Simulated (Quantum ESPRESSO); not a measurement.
# PtSe (P-6m2) in Quantum ESPRESSO: equation of state

How stiff is PtSe in PBE, and what volume does it want? The cell is scaled to several volumes.

All numbers are computed with Quantum ESPRESSO 7.5; they aren't measurements. Logs are shortened: lines on timing, memory, paths and dates and some standing lists are left out, and cuts for length are marked.

**1. The structure**

The structure is hexagonal, space group P-6m2 (No. 187). The conventional cell has a = 3.702 Å, b = 3.702 Å, c = 3.613 Å, α = 90.00°, β = 90.00°, γ = 120.00°. Around Pt (site symmetry -6m2) lie 6 Se at 2.80 Å. Se (site symmetry -6m2) is surrounded by 6 Pt at 2.80 Å.

The cell comes from a database or a generator and needn't be the stable form of this composition.

**2. Single point, PBE, 20.15 Å³/atom**

pw.in reads:

```
&CONTROL
  calculation = 'scf'
  prefix = 'pwscf'
  outdir = './tmp'
  pseudo_dir = './pseudo'
  tstress = .true.
  disk_io = 'nowf'
/
&SYSTEM
  ibrav = 0
  nat = 2
  ntyp = 2
  ecutwfc = 55
  ecutrho = 440
  nbnd = 18
  occupations = 'smearing'
  smearing = 'fd'
  degauss = 0.00367493
/
&ELECTRONS
  conv_thr = 4d-10
  electron_maxstep = 120
  mixing_beta = 0.5
/
ATOMIC_SPECIES
Pt   195.0840 pt_pbe_v1.4.uspp.F.UPF
Se    78.9710 Se_pbe_v1.uspp.F.UPF
CELL_PARAMETERS angstrom
   3.6263007515    0.0000000000    0.0000000000
  -1.8131503709    3.1404685752    0.0000000000
   0.0000000000    0.0000000000    3.5390898656
ATOMIC_POSITIONS crystal
Pt     0.0000000000    0.0000000000    0.0000000000
Se     0.6666666667    0.3333333333    0.5000000000
K_POINTS automatic
8 8 7 0 0 0
```

Potentials or basis: SSSP 1.3 efficiency PBE.

Command:

```sh
$ OMP_NUM_THREADS=1 pw.x -in pw.in > pw.out
```

pw.out:

```text
This program is part of the open-source Quantum ESPRESSO suite
     for quantum simulation of materials; please cite
         "P. Giannozzi et al., J. Phys.:Condens. Matter 21 395502 (2009);
         "P. Giannozzi et al., J. Phys.:Condens. Matter 29 465901 (2017);
         "P. Giannozzi et al., J. Chem. Phys. 152 154105 (2020);
     in publications or presentations arising from this work. More details at

     Message from routine setup:
     using ibrav=0 with symmetry is DISCOURAGED, use correct ibrav instead

     G-vector sticks info
     --------------------
     sticks:   dense  smooth     PW     G-vecs:    dense   smooth      PW
     Sum        1417     721    211                42381    15007    2459

     Using Slab Decomposition

     bravais-lattice index     =            0
     lattice parameter (alat)  =       6.8527  a.u.
     unit-cell volume          =     271.9859 (a.u.)^3
     number of atoms/cell      =            2
     number of atomic types    =            2
     number of electrons       =        22.00
     number of Kohn-Sham states=           18
     kinetic-energy cutoff     =      55.0000  Ry
     charge density cutoff     =     440.0000  Ry
     scf convergence threshold =      4.0E-10
     mixing beta               =       0.5000
     number of iterations used =            8  plain     mixing
     Exchange-correlation= SLA  PW   PBE  PBE
                           (   1   4   3   4   0   0   0)

     celldm(1)=   6.852715  celldm(2)=   0.000000  celldm(3)=   0.000000
     celldm(4)=   0.000000  celldm(5)=   0.000000  celldm(6)=   0.000000

     crystal axes: (cart. coord. in units of alat)
               a(1) = (   1.000000   0.000000   0.000000 )
               a(2) = (  -0.500000   0.866025   0.000000 )
               a(3) = (   0.000000   0.000000   0.975950 )

     reciprocal axes: (cart. coord. in units 2 pi/alat)
               b(1) = (  1.000000  0.577350 -0.000000 )
               b(2) = (  0.000000  1.154701  0.000000 )
               b(3) = (  0.000000 -0.000000  1.024642 )

     PseudoPot. # 1 for Pt read from file:
     pt_pbe_v1.4.uspp.F.UPF
     Pseudo is Ultrasoft + core correction, Zval = 16.0
     Generated by new atomic code, or converted to UPF format
     Using radial grid of  985 points,  6 beta functions with:
                l(1) =   0
                l(2) =   0
                l(3) =   1
                l(4) =   1
                l(5) =   2
                l(6) =   2
     Q(r) pseudized with  8 coefficients,  rinner =    1.300   1.300   1.300
                                                       1.300   1.300

     PseudoPot. # 2 for Se read from file:
     Se_pbe_v1.uspp.F.UPF
     Pseudo is Ultrasoft + core correction, Zval =  6.0
     Generated by new atomic code, or converted to UPF format
     Using radial grid of  877 points,  6 beta functions with:
                l(1) =   0
                l(2) =   0
                l(3) =   1
                l(4) =   1
                l(5) =   2
                l(6) =   2
     Q(r) pseudized with  8 coefficients,  rinner =    1.300   1.300   1.300
                                                       1.300   1.300

     atomic species   valence    mass     pseudopotential
     Pt               16.00   195.08400     Pt( 1.00)
     Se                6.00    78.97100     Se( 1.00)

     12 Sym. Ops. (no inversion) found

   Cartesian axes

     site n.     atom                  positions (alat units)
         1        Pt     tau(   1) = (   0.0000000   0.0000000   0.0000000  )
         2        Se     tau(   2) = (   0.5000000   0.2886751   0.4879752  )

     number of k points=    40  Fermi-Dirac smearing, width (Ry)=  0.0037
                       cart. coord. in units 2pi/alat
        k(    1) = (   0.0000000   0.0000000   0.0000000), wk =   0.0044643
        k(    2) = (   0.0000000   0.0000000   0.1463775), wk =   0.0089286
        k(    3) = (   0.0000000   0.0000000   0.2927549), wk =   0.0089286
        k(    4) = (   0.0000000   0.0000000   0.4391324), wk =   0.0089286
        k(    5) = (   0.0000000   0.1443376   0.0000000), wk =   0.0267857
        k(    6) = (   0.0000000   0.1443376   0.1463775), wk =   0.0535714
[... 32 lines left out ...]
        k(   39) = (   0.2500000   0.5773503   0.2927549), wk =   0.0535714
        k(   40) = (   0.2500000   0.5773503   0.4391324), wk =   0.0535714

     Dense  grid:    42381 G-vectors     FFT dimensions: (  45,  45,  45)

     Smooth grid:    15007 G-vectors     FFT dimensions: (  36,  36,  32)

     Initial potential from superposition of free atoms

     starting charge      21.4999, renormalised to      22.0000

     negative rho (up, down):  1.856E-01 0.000E+00
     Starting wfcs are   16 randomized atomic wfcs +    2 random wfcs

     Self-consistent Calculation

     iteration #  1     ecut=    55.00 Ry     beta= 0.50
     Davidson diagonalization with overlap
     ethr =  1.00E-02,  avg # of iterations =  4.5

     negative rho (up, down):  1.728E-01 0.000E+00

     total energy              =    -253.62360041 Ry
     estimated scf accuracy    <       1.42712985 Ry

     iteration #  2     ecut=    55.00 Ry     beta= 0.50
     Davidson diagonalization with overlap
     ethr =  6.49E-03,  avg # of iterations =  2.0
[... 60 lines left out ...]
     iteration #  9     ecut=    55.00 Ry     beta= 0.50
     Davidson diagonalization with overlap
     ethr =  1.53E-11,  avg # of iterations =  6.0

     negative rho (up, down):  1.755E-01 0.000E+00

     End of self-consistent calculation

          k = 0.0000 0.0000 0.0000 (  1845 PWs)   bands (ev):

   -40.0627 -39.9542 -39.9542  -2.6918   8.3237   8.3237   8.4630  10.0324
    10.0324  10.0373  12.3523  12.9073  12.9073  19.5582  20.0333  20.0333
    25.3114  25.8888

          k = 0.0000 0.0000 0.1464 (  1864 PWs)   bands (ev):

   -40.0653 -39.9540 -39.9540  -2.5311   7.7010   8.4021   8.4021   9.6375
     9.8239   9.8239  12.9909  12.9909  13.6758  20.0864  20.2484  20.2484
    24.1157  25.6131
[... 79 lines left out ...]
          k = 0.0000 0.4330 0.4391 (  1885 PWs)   bands (ev):

   -40.0742 -39.9647 -39.9562  -1.2079   6.1160   7.1409   7.7170   9.6231
    10.3679  10.6698  11.4502  13.7035  13.9498  18.1483  19.6110  21.0361
    24.2835  26.9033

          k = 0.0000-0.5774 0.0000 (  1874 PWs)   bands (ev):

   -40.0611 -39.9679 -39.9579  -1.5093   5.3021   7.9299   8.7520   9.4018
     9.8392  10.8602  10.9822  13.5568  15.0249  18.3334  20.9563  21.6132
    24.6271  27.2102

          k = 0.0000-0.5774 0.1464 (  1868 PWs)   bands (ev):

   -40.0637 -39.9677 -39.9576  -1.4346   5.4768   7.6803   8.6660   9.0909
    10.3308  10.7883  11.4797  12.3678  16.2153  17.2191  20.5921  23.0310
    23.3964  26.3827

          k = 0.0000-0.5774 0.2928 (  1870 PWs)   bands (ev):

   -40.0694 -39.9671 -39.9571  -1.2576   5.8814   7.2990   7.9698   9.6514
    10.5052  10.5401  11.5970  12.6946  14.5676  17.7810  20.7869  20.8463
    25.1209  25.9203

          k = 0.0000-0.5774 0.4391 (  1888 PWs)   bands (ev):

   -40.0739 -39.9666 -39.9567  -1.1051   6.2458   6.9269   7.6005  10.1599
    10.5639  10.6694  11.4190  12.7644  13.8028  17.8047  19.1692  21.0010
    25.7460  27.9219

          k = 0.1250 0.2165 0.0000 (  1876 PWs)   bands (ev):

   -40.0621 -39.9595 -39.9559  -2.2863   7.0831   8.5827   8.6259   8.8257
     9.9326  10.9095  11.9724  12.0324  14.7966  18.9839  20.6211  21.7460
    22.7506  26.9105
[... 109 lines left out ...]
          k = 0.2500 0.5774 0.4391 (  1873 PWs)   bands (ev):

   -40.0737 -39.9643 -39.9607  -1.0292   6.3784   6.6156   7.8705   9.7915
    10.6694  10.8171  11.8850  12.7455  13.3390  15.9172  20.3749  22.7208
    24.7573  27.0343

     the Fermi energy is    12.2292 ev

!    total energy              =    -254.26391402 Ry
     estimated scf accuracy    <          2.8E-10 Ry
     smearing contrib. (-TS)   =      -0.00072085 Ry
     internal energy E=F+TS    =    -254.26319317 Ry

     The total energy is F=E-TS. E is the sum of the following terms:
     one-electron contribution =     -61.89224934 Ry
     hartree contribution      =      44.00453328 Ry
     xc contribution           =     -86.48675320 Ry
     ewald contribution        =    -149.88872391 Ry

     convergence has been achieved in   9 iterations

     Computing stress (Cartesian axis) and pressure

     negative rho (up, down):  1.755E-01 0.000E+00
          total   stress  (Ry/bohr**3)                   (kbar)     P=      -71.07
  -0.00039556   0.00000000   0.00000000          -58.19        0.00        0.00
   0.00000000  -0.00039556   0.00000000            0.00      -58.19        0.00
   0.00000000   0.00000000  -0.00065832            0.00        0.00      -96.84

=------------------------------------------------------------------------------=
   JOB DONE.
=------------------------------------------------------------------------------=
```

Wall time 30 s (1 thread of Arm Neoverse V1, shared host); peak memory 0.2 GiB.

What came out:

* Free energy: -3459.4368 eV
* Pressure: -7.1 GPa
* Band gap on the k mesh: none (metal or under the smearing width)

**3. Single point, PBE, 20.58 Å³/atom**

pw.in: that of step 2 with these lines changed.

```diff
@@ -28,5 +28,5 @@
 CELL_PARAMETERS angstrom
-   3.6263007515    0.0000000000    0.0000000000
-  -1.8131503709    3.1404685752    0.0000000000
-   0.0000000000    0.0000000000    3.5390898656
+   3.6518389222    0.0000000000    0.0000000000
+  -1.8259194562    3.1625852798    0.0000000000
+   0.0000000000    0.0000000000    3.5640138548
 ATOMIC_POSITIONS crystal
```

Potentials or basis: SSSP 1.3 efficiency PBE.

Command:

```sh
$ OMP_NUM_THREADS=1 pw.x -in pw.in > pw.out
```

Wall time 33 s (1 thread of Arm Neoverse V1, shared host); peak memory 0.2 GiB.

Results (log left out):

```yaml
Free_energy: -3459.3943 eV
Pressure: -8.9 GPa
Band_gap_on_the_k_mesh: none (metal or under the smearing width)
```

**4. Single point, PBE, 21.01 Å³/atom**

pw.in: that of step 3 with these lines changed.

```diff
@@ -28,5 +28,5 @@
 CELL_PARAMETERS angstrom
-   3.6518389222    0.0000000000    0.0000000000
-  -1.8259194562    3.1625852798    0.0000000000
-   0.0000000000    0.0000000000    3.5640138548
+   3.6770248141    0.0000000000    0.0000000000
+  -1.8385124021    3.1843969020    0.0000000000
+   0.0000000000    0.0000000000    3.5885940374
 ATOMIC_POSITIONS crystal
```

Command:

```sh
$ OMP_NUM_THREADS=1 pw.x -in pw.in > pw.out
```

Run time: 37 s. Hardware: 1 thread of Arm Neoverse V1, shared host; peak memory 0.2 GiB.

It converged, with:

```
Free energy            : -3459.3430 eV
Pressure               : -10.4 GPa
Band gap on the k mesh : none (metal or under the smearing width)
```

**5. Single point, PBE, 21.44 Å³/atom**

pw.in: that of step 4 with these lines changed.

```diff
@@ -28,5 +28,5 @@
 CELL_PARAMETERS angstrom
-   3.6770248141    0.0000000000    0.0000000000
-  -1.8385124021    3.1843969020    0.0000000000
-   0.0000000000    0.0000000000    3.5885940374
+   3.7018703300    0.0000000000    0.0000000000
+  -1.8509351600    3.2059137500    0.0000000000
+   0.0000000000    0.0000000000    3.6128420300
 ATOMIC_POSITIONS crystal
```

Command:

```sh
$ OMP_NUM_THREADS=1 pw.x -in pw.in > pw.out
```

Run time: 38 s. Hardware: 1 thread of Arm Neoverse V1, shared host; peak memory 0.21 GiB.

The run converged. Its results:

| Quantity | Value |
| --- | --- |
| Free energy | -3459.2842 eV |
| Pressure | -11.7 GPa |
| Band gap on the k mesh | none (metal or under the smearing width) |

**6. Single point, PBE, 21.87 Å³/atom**

pw.in: that of step 5 with these lines changed.

```diff
@@ -28,5 +28,5 @@
 CELL_PARAMETERS angstrom
-   3.7018703300    0.0000000000    0.0000000000
-  -1.8509351600    3.2059137500    0.0000000000
-   0.0000000000    0.0000000000    3.6128420300
+   3.7263867420    0.0000000000    0.0000000000
+  -1.8631933660    3.2271455856    0.0000000000
+   0.0000000000    0.0000000000    3.6367688335
 ATOMIC_POSITIONS crystal
```

Potentials or basis: SSSP 1.3 efficiency PBE.

Command:

```sh
$ OMP_NUM_THREADS=1 pw.x -in pw.in > pw.out
```

It took 39 s on 1 thread of Arm Neoverse V1, shared host; peak memory 0.21 GiB.

The run converged. Its results:

* Free energy: -3459.2187 eV
* Pressure: -12.9 GPa
* Band gap on the k mesh: none (metal or under the smearing width)

**7. Single point, PBE, 22.30 Å³/atom**

pw.in: that of step 6 with these lines changed.

```diff
@@ -28,5 +28,5 @@
 CELL_PARAMETERS angstrom
-   3.7263867420    0.0000000000    0.0000000000
-  -1.8631933660    3.2271455856    0.0000000000
-   0.0000000000    0.0000000000    3.6367688335
+   3.7505847366    0.0000000000    0.0000000000
+  -1.8752923632    3.2481016636    0.0000000000
+   0.0000000000    0.0000000000    3.6603848772
 ATOMIC_POSITIONS crystal
```

Command:

```sh
$ OMP_NUM_THREADS=1 pw.x -in pw.in > pw.out
```

Run time: 38 s. Hardware: 1 thread of Arm Neoverse V1, shared host; peak memory 0.21 GiB.

The run converged. Its results:

* Free energy: -3459.1476 eV
* Pressure: -13.8 GPa
* Band gap on the k mesh: none (metal or under the smearing width)

**8. Single point, PBE, 22.72 Å³/atom**

pw.in: that of step 7 with these lines changed.

```diff
@@ -28,5 +28,5 @@
 CELL_PARAMETERS angstrom
-   3.7505847366    0.0000000000    0.0000000000
-  -1.8752923632    3.2481016636    0.0000000000
-   0.0000000000    0.0000000000    3.6603848772
+   3.7744744554    0.0000000000    0.0000000000
+  -1.8872372226    3.2687907671    0.0000000000
+   0.0000000000    0.0000000000    3.6837000592
 ATOMIC_POSITIONS crystal
```

Command:

```sh
$ OMP_NUM_THREADS=1 pw.x -in pw.in > pw.out
```

Wall time 38 s (1 thread of Arm Neoverse V1, shared host); peak memory 0.22 GiB.

Results (log left out):

* Free energy: -3459.0716 eV
* Pressure: -14.7 GPa
* Band gap on the k mesh: none (metal or under the smearing width)

**9. Equation of state, PBE**

Potentials or basis: SSSP 1.3 efficiency PBE.

This step only gathers the single runs of the series.

What came out:

```
Equilibrium volume                        : 18.87 Å³/atom (rough: see the caveat)
Bulk modulus at fixed shape and positions : 127 GPa (rough)
```

Energy against volume, from the lowest point:
| volume (Å³/atom) | energy (meV/atom) |
| --- | --- |
| 20.152 | 0.00 |
| 20.581 | 21.23 |
| 21.010 | 46.87 |
| 21.438 | 76.31 |
| 21.867 | 109.03 |
| 22.296 | 144.60 |
| 22.725 | 182.59 |

Caveat: the minimum lies near or beyond the end of the volumes run; the cell was scaled at fixed shape and fractional positions, which overstates the stiffness of a crystal with free parameters, most of all of layers and chains. Spin-orbit coupling is left out, which matters for the levels of Pt.
